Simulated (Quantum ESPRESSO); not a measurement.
# NiO2 (P-3m1) in Quantum ESPRESSO: a series of runs, part 2 of 2

Quantum ESPRESSO 7.5.

**3. Band structure, PBEsol, collinear spin, ferromagnetic start**

pw.in reads:

```
&CONTROL
  calculation = 'scf'
  prefix = 'pwscf'
  outdir = './tmp'
  pseudo_dir = './pseudo'
  tprnfor = .true.
  tstress = .true.
  disk_io = 'low'
/
&SYSTEM
  ibrav = 0
  celldm(1) = 8
  nat = 3
  ntyp = 2
  ecutwfc = 104
  nbnd = 25
  occupations = 'smearing'
  smearing = 'fd'
  degauss = 0.00367493
  nspin = 2
  starting_magnetization(1) = 0.0556
  starting_magnetization(2) = 0
/
&ELECTRONS
  conv_thr = 6d-10
  electron_maxstep = 120
  mixing_beta = 0.3
/
ATOMIC_SPECIES
Ni    58.6934 Ni.upf
O     15.9990 O.upf
CELL_PARAMETERS alat
  0.6611164009274   0.0000000000000   0.0000000000000
 -0.3305582004637   0.5725435980756   0.0000000000000
  0.0000000000000   0.0000000000000   1.0909088923442
ATOMIC_POSITIONS crystal
Ni     0.0000000000    0.0000000000    0.5000000000
O      0.3333333333    0.6666666667    0.2939610000
O      0.6666666667    0.3333333333    0.7060390000
K_POINTS automatic
11 11 6 0 0 0
```

bands.in reads:

```
&CONTROL
  calculation = 'bands'
  prefix = 'pwscf'
  outdir = './tmp'
  pseudo_dir = './pseudo'
  disk_io = 'low'
  verbosity = 'high'
/
&SYSTEM
  ibrav = 0
  celldm(1) = 8
  nat = 3
  ntyp = 2
  ecutwfc = 104
  nbnd = 25
  occupations = 'smearing'
  smearing = 'fd'
  degauss = 0.00367493
  nspin = 2
  starting_magnetization(1) = 0.0556
  starting_magnetization(2) = 0
/
&ELECTRONS
  conv_thr = 1d-08
  electron_maxstep = 120
  mixing_beta = 0.3
  diago_full_acc = .true.
  startingwfc = 'random'
/
ATOMIC_SPECIES
Ni    58.6934 Ni.upf
O     15.9990 O.upf
CELL_PARAMETERS alat
  0.6611164009274   0.0000000000000   0.0000000000000
 -0.3305582004637   0.5725435980756   0.0000000000000
  0.0000000000000   0.0000000000000   1.0909088923442
ATOMIC_POSITIONS crystal
Ni     0.0000000000    0.0000000000    0.5000000000
O      0.3333333333    0.6666666667    0.2939610000
O      0.6666666667    0.3333333333    0.7060390000
K_POINTS crystal
60
 0.0000000000  0.0000000000  0.0000000000 1
 0.0625000000  0.0000000000  0.0000000000 1
 0.1250000000  0.0000000000  0.0000000000 1
 0.1875000000  0.0000000000  0.0000000000 1
 0.2500000000  0.0000000000  0.0000000000 1
 0.3125000000  0.0000000000  0.0000000000 1
 0.3750000000  0.0000000000  0.0000000000 1
 0.4375000000  0.0000000000  0.0000000000 1
 0.5000000000  0.0000000000  0.0000000000 1
 0.4583333333  0.0833333333  0.0000000000 1
 0.4166666667  0.1666666667  0.0000000000 1
 0.3750000000  0.2500000000  0.0000000000 1
 0.3333333333  0.3333333333  0.0000000000 1
 0.2962962963  0.2962962963  0.0000000000 1
 0.2592592593  0.2592592593  0.0000000000 1
 0.2222222222  0.2222222222  0.0000000000 1
 0.1851851852  0.1851851852  0.0000000000 1
 0.1481481481  0.1481481481  0.0000000000 1
 0.1111111111  0.1111111111  0.0000000000 1
 0.0740740741  0.0740740741  0.0000000000 1
 0.0370370370  0.0370370370  0.0000000000 1
 0.0000000000  0.0000000000  0.0000000000 1
 0.0000000000  0.0000000000  0.1250000000 1
 0.0000000000  0.0000000000  0.2500000000 1
 0.0000000000  0.0000000000  0.3750000000 1
 0.0000000000  0.0000000000  0.5000000000 1
 0.0625000000  0.0000000000  0.5000000000 1
 0.1250000000  0.0000000000  0.5000000000 1
 0.1875000000  0.0000000000  0.5000000000 1
 0.2500000000  0.0000000000  0.5000000000 1
 0.3125000000  0.0000000000  0.5000000000 1
 0.3750000000  0.0000000000  0.5000000000 1
 0.4375000000  0.0000000000  0.5000000000 1
 0.5000000000  0.0000000000  0.5000000000 1
 0.4666666667  0.0666666667  0.5000000000 1
 0.4333333333  0.1333333333  0.5000000000 1
 0.4000000000  0.2000000000  0.5000000000 1
 0.3666666667  0.2666666667  0.5000000000 1
 0.3333333333  0.3333333333  0.5000000000 1
 0.3030303030  0.3030303030  0.5000000000 1
 0.2727272727  0.2727272727  0.5000000000 1
 0.2424242424  0.2424242424  0.5000000000 1
 0.2121212121  0.2121212121  0.5000000000 1
 0.1818181818  0.1818181818  0.5000000000 1
 0.1515151515  0.1515151515  0.5000000000 1
 0.1212121212  0.1212121212  0.5000000000 1
 0.0909090909  0.0909090909  0.5000000000 1
 0.0606060606  0.0606060606  0.5000000000 1
 0.0303030303  0.0303030303  0.5000000000 1
 0.0000000000  0.0000000000  0.5000000000 1
 0.5000000000  0.0000000000  0.5000000000 1
 0.5000000000  0.0000000000  0.3750000000 1
 0.5000000000  0.0000000000  0.2500000000 1
 0.5000000000  0.0000000000  0.1250000000 1
 0.5000000000  0.0000000000  0.0000000000 1
 0.3333333333  0.3333333333  0.0000000000 1
 0.3333333333  0.3333333333  0.1250000000 1
 0.3333333333  0.3333333333  0.2500000000 1
 0.3333333333  0.3333333333  0.3750000000 1
 0.3333333333  0.3333333333  0.5000000000 1
```

Potentials or basis: PseudoDojo 0.4 SR PBEsol stringent.

The run is started by

```
$ OMP_NUM_THREADS=1 mpirun -n 2 pw.x -nk 2 -in pw.in > pw.out
$ OMP_NUM_THREADS=1 mpirun -n 2 pw.x -nk 2 -in bands.in > bands.out
```

pw.out:

```text
This program is part of the open-source Quantum ESPRESSO suite
     for quantum simulation of materials; please cite
         "P. Giannozzi et al., J. Phys.:Condens. Matter 21 395502 (2009);
         "P. Giannozzi et al., J. Phys.:Condens. Matter 29 465901 (2017);
         "P. Giannozzi et al., J. Chem. Phys. 152 154105 (2020);
     in publications or presentations arising from this work. More details at

     Message from routine setup:
     using ibrav=0 with symmetry is DISCOURAGED, use correct ibrav instead

     K-points division:     npool     =       2
     Subspace diagonalization in iterative solution of the eigenvalue problem:
     a serial algorithm will be used

     G-vector sticks info
     --------------------
     sticks:   dense  smooth     PW     G-vecs:    dense   smooth      PW
     Sum         805     805    241                30189    30189    4795

     Using Slab Decomposition

     bravais-lattice index     =            0
     lattice parameter (alat)  =       8.0000  a.u.
     unit-cell volume          =     211.4194 (a.u.)^3
     number of atoms/cell      =            3
     number of atomic types    =            2
     number of electrons       =        30.00
     number of Kohn-Sham states=           25
     kinetic-energy cutoff     =     104.0000  Ry
     charge density cutoff     =     416.0000  Ry
     scf convergence threshold =      6.0E-10
     mixing beta               =       0.3000
     number of iterations used =            8  plain     mixing
     Exchange-correlation= PBESOL
                           (   1   4  10   8   0   0   0)

     celldm(1)=   8.000000  celldm(2)=   0.000000  celldm(3)=   0.000000
     celldm(4)=   0.000000  celldm(5)=   0.000000  celldm(6)=   0.000000

     crystal axes: (cart. coord. in units of alat)
               a(1) = (   0.661116   0.000000   0.000000 )
               a(2) = (  -0.330558   0.572544   0.000000 )
               a(3) = (   0.000000   0.000000   1.090909 )

     reciprocal axes: (cart. coord. in units 2 pi/alat)
               b(1) = (  1.512593  0.873296 -0.000000 )
               b(2) = (  0.000000  1.746592  0.000000 )
               b(3) = (  0.000000 -0.000000  0.916667 )

     PseudoPot. # 1 for Ni read from file:
     Ni.upf
     Pseudo is Norm-conserving + core correction, Zval = 18.0
     Generated using ONCVPSP code by D. R. Hamann
     Using radial grid of 1356 points,  6 beta functions with:
                l(1) =   0
                l(2) =   0
                l(3) =   1
                l(4) =   1
                l(5) =   2
                l(6) =   2

     PseudoPot. # 2 for O  read from file:
     O.upf
     Pseudo is Norm-conserving + core correction, Zval =  6.0
     Generated using ONCVPSP code by D. R. Hamann
     Using radial grid of  936 points,  5 beta functions with:
                l(1) =   0
                l(2) =   0
                l(3) =   1
                l(4) =   1
                l(5) =   2

     atomic species   valence    mass     pseudopotential
     Ni               18.00    58.69340     Ni( 1.00)
     O                 6.00    15.99900     O ( 1.00)

     Starting magnetic structure
     atomic species   magnetization
     Ni              0.056
     O               0.000

     12 Sym. Ops., with inversion, found

   Cartesian axes

     site n.     atom                  positions (alat units)
         1        Ni     tau(   1) = (   0.0000000   0.0000000   0.5454544  )
         2        O      tau(   2) = (  -0.0000000   0.3816957   0.3206847  )
         3        O      tau(   3) = (   0.3305582   0.1908479   0.7702242  )

     number of k points=    84  Fermi-Dirac smearing, width (Ry)=  0.0037
                       cart. coord. in units 2pi/alat
        k(    1) = (   0.0000000   0.0000000   0.0000000), wk =   0.0013774
        k(    2) = (   0.0000000   0.0000000   0.1527778), wk =   0.0027548
        k(    3) = (   0.0000000   0.0000000   0.3055556), wk =   0.0027548
        k(    4) = (   0.0000000   0.0000000  -0.4583334), wk =   0.0013774
[... 50 lines left out ...]

     total energy              =    -403.95279799 Ry
     estimated scf accuracy    <       0.00046498 Ry

     total magnetization       =     0.00 Bohr mag/cell
     absolute magnetization    =     0.10 Bohr mag/cell

     iteration #  6     ecut=   104.00 Ry     beta= 0.30
     Davidson diagonalization with overlap
     ethr =  1.55E-06,  avg # of iterations =  2.7

     total energy              =    -403.95293028 Ry
     estimated scf accuracy    <       0.00015059 Ry

     total magnetization       =     0.00 Bohr mag/cell
     absolute magnetization    =     0.06 Bohr mag/cell

     iteration #  7     ecut=   104.00 Ry     beta= 0.30
     Davidson diagonalization with overlap
     ethr =  5.02E-07,  avg # of iterations =  1.2

     total energy              =    -403.95297805 Ry
     estimated scf accuracy    <       0.00002064 Ry

     total magnetization       =     0.00 Bohr mag/cell
     absolute magnetization    =     0.03 Bohr mag/cell

     iteration #  8     ecut=   104.00 Ry     beta= 0.30
     Davidson diagonalization with overlap
     ethr =  6.88E-08,  avg # of iterations =  1.8

     total energy              =    -403.95299132 Ry
     estimated scf accuracy    <       0.00000478 Ry

     total magnetization       =    -0.00 Bohr mag/cell
     absolute magnetization    =     0.01 Bohr mag/cell

     iteration #  9     ecut=   104.00 Ry     beta= 0.30
     Davidson diagonalization with overlap
     ethr =  1.59E-08,  avg # of iterations =  1.8

     total energy              =    -403.95299380 Ry
     estimated scf accuracy    <       0.00000055 Ry

     total magnetization       =    -0.00 Bohr mag/cell
     absolute magnetization    =     0.00 Bohr mag/cell

     iteration # 10     ecut=   104.00 Ry     beta= 0.30
     Davidson diagonalization with overlap
     ethr =  1.82E-09,  avg # of iterations =  1.5

     total energy              =    -403.95299402 Ry
     estimated scf accuracy    <       0.00000008 Ry

     total magnetization       =    -0.00 Bohr mag/cell
     absolute magnetization    =     0.00 Bohr mag/cell

     iteration # 11     ecut=   104.00 Ry     beta= 0.30
     Davidson diagonalization with overlap
     ethr =  2.55E-10,  avg # of iterations =  1.5

     total energy              =    -403.95299404 Ry
     estimated scf accuracy    <       0.00000002 Ry

     total magnetization       =    -0.00 Bohr mag/cell
     absolute magnetization    =     0.00 Bohr mag/cell

     iteration # 12     ecut=   104.00 Ry     beta= 0.30
     Davidson diagonalization with overlap
     ethr =  5.32E-11,  avg # of iterations =  2.0

     total energy              =    -403.95299405 Ry
     estimated scf accuracy    <          8.7E-10 Ry

     total magnetization       =    -0.00 Bohr mag/cell
     absolute magnetization    =     0.00 Bohr mag/cell

     iteration # 13     ecut=   104.00 Ry     beta= 0.30
     Davidson diagonalization with overlap
     ethr =  2.91E-12,  avg # of iterations =  1.5

     Magnetic moment per site  (integrated on atomic sphere of radius R)
     atom   1 (R=0.183)  charge= 15.0745  magn= -0.0000
     atom   2 (R=0.183)  charge=  5.0792  magn= -0.0000
     atom   3 (R=0.183)  charge=  5.0792  magn= -0.0000

     End of self-consistent calculation

     Number of k-points >= 100: set verbosity='high' to print the bands.

     the Fermi energy is     7.7883 ev

!    total energy              =    -403.95299405 Ry
     estimated scf accuracy    <          3.6E-10 Ry
     smearing contrib. (-TS)   =      -0.00000093 Ry
     internal energy E=F+TS    =    -403.95299312 Ry

     The total energy is F=E-TS. E is the sum of the following terms:
     one-electron contribution =    -327.59810986 Ry
     hartree contribution      =     176.71167380 Ry
     xc contribution           =     -59.44653711 Ry
     ewald contribution        =    -193.62001996 Ry

     total magnetization       =    -0.00 Bohr mag/cell
     absolute magnetization    =     0.00 Bohr mag/cell

     convergence has been achieved in  13 iterations

     Forces acting on atoms (cartesian axes, Ry/au):

     atom    1 type  1   force =     0.00000000    0.00000000    0.00000000
     atom    2 type  2   force =    -0.00000000   -0.00000000    0.01940974
     atom    3 type  2   force =    -0.00000000   -0.00000000   -0.01940974

     Total force =     0.027450     Total SCF correction =     0.000019

     Computing stress (Cartesian axis) and pressure

          total   stress  (Ry/bohr**3)                   (kbar)     P=      -47.28
  -0.00033017  -0.00000000   0.00000000          -48.57       -0.00        0.00
   0.00000000  -0.00033017   0.00000000            0.00      -48.57        0.00
  -0.00000000  -0.00000000  -0.00030380           -0.00       -0.00      -44.69

=------------------------------------------------------------------------------=
   JOB DONE.
=------------------------------------------------------------------------------=
```

Results:

```
Free energy                                           : -5496.0605 eV
Pressure                                              : -4.7 GPa
Largest force                                         : 0.499 eV/Å
Band gap on the k mesh                                : 0.81 eV, indirect (least direct gap 1.08 eV)
Band gap along the path                               : 0.97 eV, indirect (least direct gap 1.26 eV)
Net moment                                            : 0.00 μB per cell
Absolute moment                                       : 0.00 μB per cell
Valence electrons inside the program's atomic spheres : Ni 15.07; O 5.08
```

Forces on the atoms (eV/Å):
```
Ni   0.000  0.000  0.000
O    0.000  0.000  0.499
O    0.000  0.000 -0.499
```

Levels at the corners of the path, in eV from the valence-band top:
Spin up:
```
point  band 12  band 13  band 14  band 15  band 16  band 17  band 18  band 19
    Γ    -1.18    -1.18    -0.85    -0.41     2.09     2.09     7.50    10.86
    M    -2.28    -1.68    -1.65    -1.00     1.48     2.04    12.25    13.14
    K    -2.84    -1.77    -0.72    -0.72     1.21     1.21    13.80    14.67
    Γ    -1.18    -1.18    -0.85    -0.41     2.09     2.09     7.50    10.86
    A    -2.10    -1.21    -1.21    -0.10     2.13     2.13     9.57     9.75
    L    -1.69    -1.68    -1.67    -1.08     1.48     1.96    11.54    12.68
    H    -3.11    -1.76    -0.82    -0.82     1.50     1.50    13.45    14.55
    A    -2.10    -1.21    -1.21    -0.10     2.13     2.13     9.57     9.75
    L    -1.69    -1.68    -1.67    -1.08     1.48     1.96    11.54    12.68
    M    -2.28    -1.68    -1.65    -1.00     1.48     2.04    12.25    13.14
    K    -2.84    -1.77    -0.72    -0.72     1.21     1.21    13.80    14.67
    H    -3.11    -1.76    -0.82    -0.82     1.50     1.50    13.45    14.55
```
Spin down:
| point | band 13 | band 14 | band 15 | band 16 | band 17 | band 18 |
| --- | --- | --- | --- | --- | --- | --- |
| Γ | -1.18 | -0.85 | -0.41 | 2.09 | 2.09 | 7.50 |
| M | -1.68 | -1.65 | -1.00 | 1.48 | 2.04 | 12.25 |
| K | -1.77 | -0.72 | -0.72 | 1.21 | 1.21 | 13.80 |
| Γ | -1.18 | -0.85 | -0.41 | 2.09 | 2.09 | 7.50 |
| A | -1.21 | -1.21 | -0.10 | 2.13 | 2.13 | 9.57 |
| L | -1.68 | -1.67 | -1.08 | 1.48 | 1.96 | 11.54 |
| H | -1.76 | -0.82 | -0.82 | 1.50 | 1.50 | 13.45 |
| A | -1.21 | -1.21 | -0.10 | 2.13 | 2.13 | 9.57 |
| L | -1.68 | -1.67 | -1.08 | 1.48 | 1.96 | 11.54 |
| M | -1.68 | -1.65 | -1.00 | 1.48 | 2.04 | 12.25 |
| K | -1.77 | -0.72 | -0.72 | 1.21 | 1.21 | 13.80 |
| H | -1.76 | -0.82 | -0.82 | 1.50 | 1.50 | 13.45 |

**4. Band structure, PBEsol, collinear spin, ferromagnetic start**

pw.in: that of step 3 with these lines changed.

```diff
@@ -14,3 +14,3 @@
   ntyp = 2
-  ecutwfc = 104
+  ecutwfc = 98
   nbnd = 25
```

pp_density.in reads:

```
&INPUTPP
  prefix = 'pwscf'
  outdir = './tmp'
  filplot = 'density.dat'
  plot_num = 0
/
&PLOT
  nfile = 1
  filepp(1) = 'density.dat'
  iflag = 3
  output_format = 6
  fileout = 'density.cube'
/
```

pp_potential.in reads:

```
&INPUTPP
  prefix = 'pwscf'
  outdir = './tmp'
  filplot = 'potential.dat'
  plot_num = 11
/
&PLOT
  nfile = 1
  filepp(1) = 'potential.dat'
  iflag = 3
  output_format = 6
  fileout = 'potential.cube'
/
```

pp_spin.in reads:

```
&INPUTPP
  prefix = 'pwscf'
  outdir = './tmp'
  filplot = 'spin.dat'
  plot_num = 6
/
&PLOT
  nfile = 1
  filepp(1) = 'spin.dat'
  iflag = 3
  output_format = 6
  fileout = 'spin.cube'
/
```

pp_elf.in reads:

```
&INPUTPP
  prefix = 'pwscf'
  outdir = './tmp'
  filplot = 'elf.dat'
  plot_num = 8
/
&PLOT
  nfile = 1
  filepp(1) = 'elf.dat'
  iflag = 3
  output_format = 6
  fileout = 'elf.cube'
/
```

bands.in: that of step 3 with these lines changed.

```diff
@@ -13,3 +13,3 @@
   ntyp = 2
-  ecutwfc = 104
+  ecutwfc = 98
   nbnd = 25
```

Potentials or basis: PseudoDojo 0.4.1 SR PBEsol standard.

The run is started by

```
$ OMP_NUM_THREADS=1 mpirun -n 2 pw.x -nk 2 -in pw.in > pw.out
$ OMP_NUM_THREADS=1 mpirun -n 1 pp.x -in pp_density.in > pp_density.out
$ OMP_NUM_THREADS=1 mpirun -n 1 pp.x -in pp_potential.in > pp_potential.out
$ OMP_NUM_THREADS=1 mpirun -n 1 pp.x -in pp_spin.in > pp_spin.out
$ OMP_NUM_THREADS=1 mpirun -n 1 pp.x -in pp_elf.in > pp_elf.out
$ OMP_NUM_THREADS=1 mpirun -n 2 pw.x -nk 2 -in bands.in > bands.out
```

The run converged. Its results:

```yaml
Free_energy: -5456.9431 eV
Pressure: -4.8 GPa
Largest_force: 0.506 eV/Å
Band_gap_on_the_k_mesh: 0.81 eV, indirect (least direct gap 1.09 eV)
Band_gap_along_the_path: 0.97 eV, indirect (least direct gap 1.26 eV)
Net_moment: 0.00 μB per cell
Absolute_moment: 0.00 μB per cell
Valence_electrons_inside_the_program's_atomic_spheres: Ni 15.07; O 5.08
```

Forces on the atoms (eV/Å):
```
Ni   0.000  0.000  0.000
O    0.000  0.000  0.506
O    0.000  0.000 -0.506
```

Stress tensor (GPa, compression positive):
```
-4.99  0.00  0.00
 0.00 -4.99  0.00
 0.00  0.00 -4.52
```

Levels at the corners of the path, in eV from the valence-band top:
Spin up:
```csv
point,band 11,band 12,band 13,band 14,band 15,band 16,band 17,band 18,band 19,band 20
Γ,-2.10,-1.18,-1.18,-0.85,-0.41,2.09,2.09,7.51,10.86,14.71
M,-2.88,-2.28,-1.69,-1.65,-1.00,1.47,2.04,12.26,13.14,13.90
K,-3.56,-2.84,-1.77,-0.72,-0.72,1.21,1.21,13.80,14.67,14.67
Γ,-2.10,-1.18,-1.18,-0.85,-0.41,2.09,2.09,7.51,10.86,14.71
A,-2.10,-2.10,-1.22,-1.22,-0.10,2.13,2.13,9.58,9.75,13.96
L,-2.79,-1.69,-1.68,-1.67,-1.08,1.48,1.96,11.55,12.68,14.68
H,-3.47,-3.11,-1.76,-0.82,-0.82,1.50,1.50,13.45,14.55,15.50
A,-2.10,-2.10,-1.22,-1.22,-0.10,2.13,2.13,9.58,9.75,13.96
L,-2.79,-1.69,-1.68,-1.67,-1.08,1.48,1.96,11.55,12.68,14.68
M,-2.88,-2.28,-1.69,-1.65,-1.00,1.47,2.04,12.26,13.14,13.90
K,-3.56,-2.84,-1.77,-0.72,-0.72,1.21,1.21,13.80,14.67,14.67
H,-3.47,-3.11,-1.76,-0.82,-0.82,1.50,1.50,13.45,14.55,15.50
```
Spin down:
```csv
point,band 13,band 14,band 15,band 16,band 17,band 18
Γ,-1.18,-0.85,-0.41,2.09,2.09,7.51
M,-1.69,-1.65,-1.00,1.47,2.04,12.26
K,-1.77,-0.72,-0.72,1.21,1.21,13.80
Γ,-1.18,-0.85,-0.41,2.09,2.09,7.51
A,-1.22,-1.22,-0.10,2.13,2.13,9.58
L,-1.68,-1.67,-1.08,1.48,1.96,11.55
H,-1.76,-0.82,-0.82,1.50,1.50,13.45
A,-1.22,-1.22,-0.10,2.13,2.13,9.58
L,-1.68,-1.67,-1.08,1.48,1.96,11.55
M,-1.69,-1.65,-1.00,1.47,2.04,12.26
K,-1.77,-0.72,-0.72,1.21,1.21,13.80
H,-1.76,-0.82,-0.82,1.50,1.50,13.45
```

PBEsol gaps usually lie below the measured ones, often by a third to a half.

**5. The runs side by side**

| potentials or basis | cutoff (eV) | gap on the mesh (eV) | pressure (GPa) | moment (μB) | largest force (eV/Å) |
| --- | --- | --- | --- | --- | --- |
| GBRV 1.5 PBEsol | 612 | 0.92 | -4.1 | 0.00 | 0.41 |
| PseudoDojo 0.4 SR PBEsol stringent | 1415 | 0.81 | -4.7 | 0.00 | 0.50 |
| PseudoDojo 0.4.1 SR PBEsol standard | 1333 | 0.81 | -4.8 | 0.00 | 0.51 |

Alike in all rows: task band structure; level PBEsol; spin collinear, ferromagnetic start; cell as given; k mesh 11 × 11 × 6; smearing fermi-dirac 0.05 eV.

Absolute energies hang on the potentials; compare differences alone.
